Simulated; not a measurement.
## GeH₂O₂, SMILES [OH][Ge][OH]: a short molecular-dynamics run, step by step

With the DFT code, driven from Python.

The cells in order, each with its output:

```python
import dft as az
import numpy as np

mol = (
    az.Crystal.molecule()
    .atom('O', (-1.4465, 0.0657, -0.1634))
    .atom('Ge', (-0.2148, -0.9215, 0.5259))
    .atom('O', (1.227, 0.0641, 0.7854))
    .atom('H', (-1.0671, 0.3914, -1.0634))
    .atom('H', (1.5513, 0.3267, -0.1258))
)
```

```python
model = (
    mol.calculation()
    .basis(gaussian='def2-SVP')
    .functional('HF')
)
symbols = [site.symbol for site in mol.cartesian_sites]
start = np.array([site.position_ang for site in mol.cartesian_sites], dtype=float)
rep = model.relax(force_tolerance=0.02, max_steps=100).run(threads=1, pin='off').report
end = np.array(rep['positions_ang'])
minimum = az.Crystal.molecule()
for symbol, place in zip(symbols, end):
    minimum = minimum.atom(symbol, place.tolist())
```

```python
# dynamics from the relaxed geometry
model = (
    minimum.calculation()
    .basis(gaussian='def2-SVP')
    .functional('HF')
    .md('nve', timestep=0.5, steps=20, temperature=500, initial_velocities='maxwell_boltzmann', seed=42)
)
frames = []
result = model.session().plan().execute(on_event=lambda e: frames.append(e['data']) if e['event'] == 'md_step' else None)
print('t (fs)   E_pot (eV)      E_kin (eV)   T (K)   d(0-1) (A)')
for f in frames[::3]:
    xyz = np.array(f['positions_ang'])
    print(f'{f["time_fs"]:6.2f} {f["lagrangian_ev"]:14.5f} {f["e_kin_ev"]:10.5f} {f["temperature_k"]:8.1f} {np.linalg.norm(xyz[0] - xyz[1]):9.4f}')
kept = np.array([f['conserved_ev'] for f in frames])
print(f'conserved energy moves by at most {1000 * np.ptp(kept):.3f} meV')
symbols = [site.symbol for site in mol.cartesian_sites]
with open('last_frame.xyz', 'w') as handle:
    handle.write(f'{len(symbols)}\nt = {frames[-1]["time_fs"]} fs\n')
    handle.writelines('{:2s} {:10.5f} {:10.5f} {:10.5f}\n'.format(s, *xyz) for s, xyz in zip(symbols, frames[-1]['positions_ang']))
```

    t (fs)   E_pot (eV)      E_kin (eV)   T (K)   d(0-1) (A)
      0.00   -60570.22882    0.19389    500.0    1.7696
      1.50   -60570.21621    0.18173    468.6    1.7834
      3.00   -60570.20898    0.17419    449.2    1.7961
      4.50   -60570.18473    0.15004    386.9    1.8075
      6.00   -60570.15558    0.12114    312.4    1.8182
      7.50   -60570.14712    0.11230    289.6    1.8281
      9.00   -60570.12192    0.08740    225.4    1.8363
    conserved energy moves by at most 0.544 meV

`last_frame.xyz`, as written:
```text
5
t = 10.0 fs
O    -1.32565   -0.08449   -0.42882
Ge   -0.30412   -0.91255    0.85845
O     1.24221   -0.16036    0.55476
H    -1.22164    0.78060   -0.75575
H     1.35226    0.46638   -0.13704
```

Total energies depend on the basis set; only differences at equal settings carry meaning. The trajectory is only some femtoseconds long, so its temperature is not equilibrated; where the script doesn't relax first, it starts from a rough generated geometry. The temperature counts the internal degrees of freedom alone. Hardware and time: 27 s on 1 thread of Arm Neoverse V1, on a shared host, peak memory 0.2 GiB.
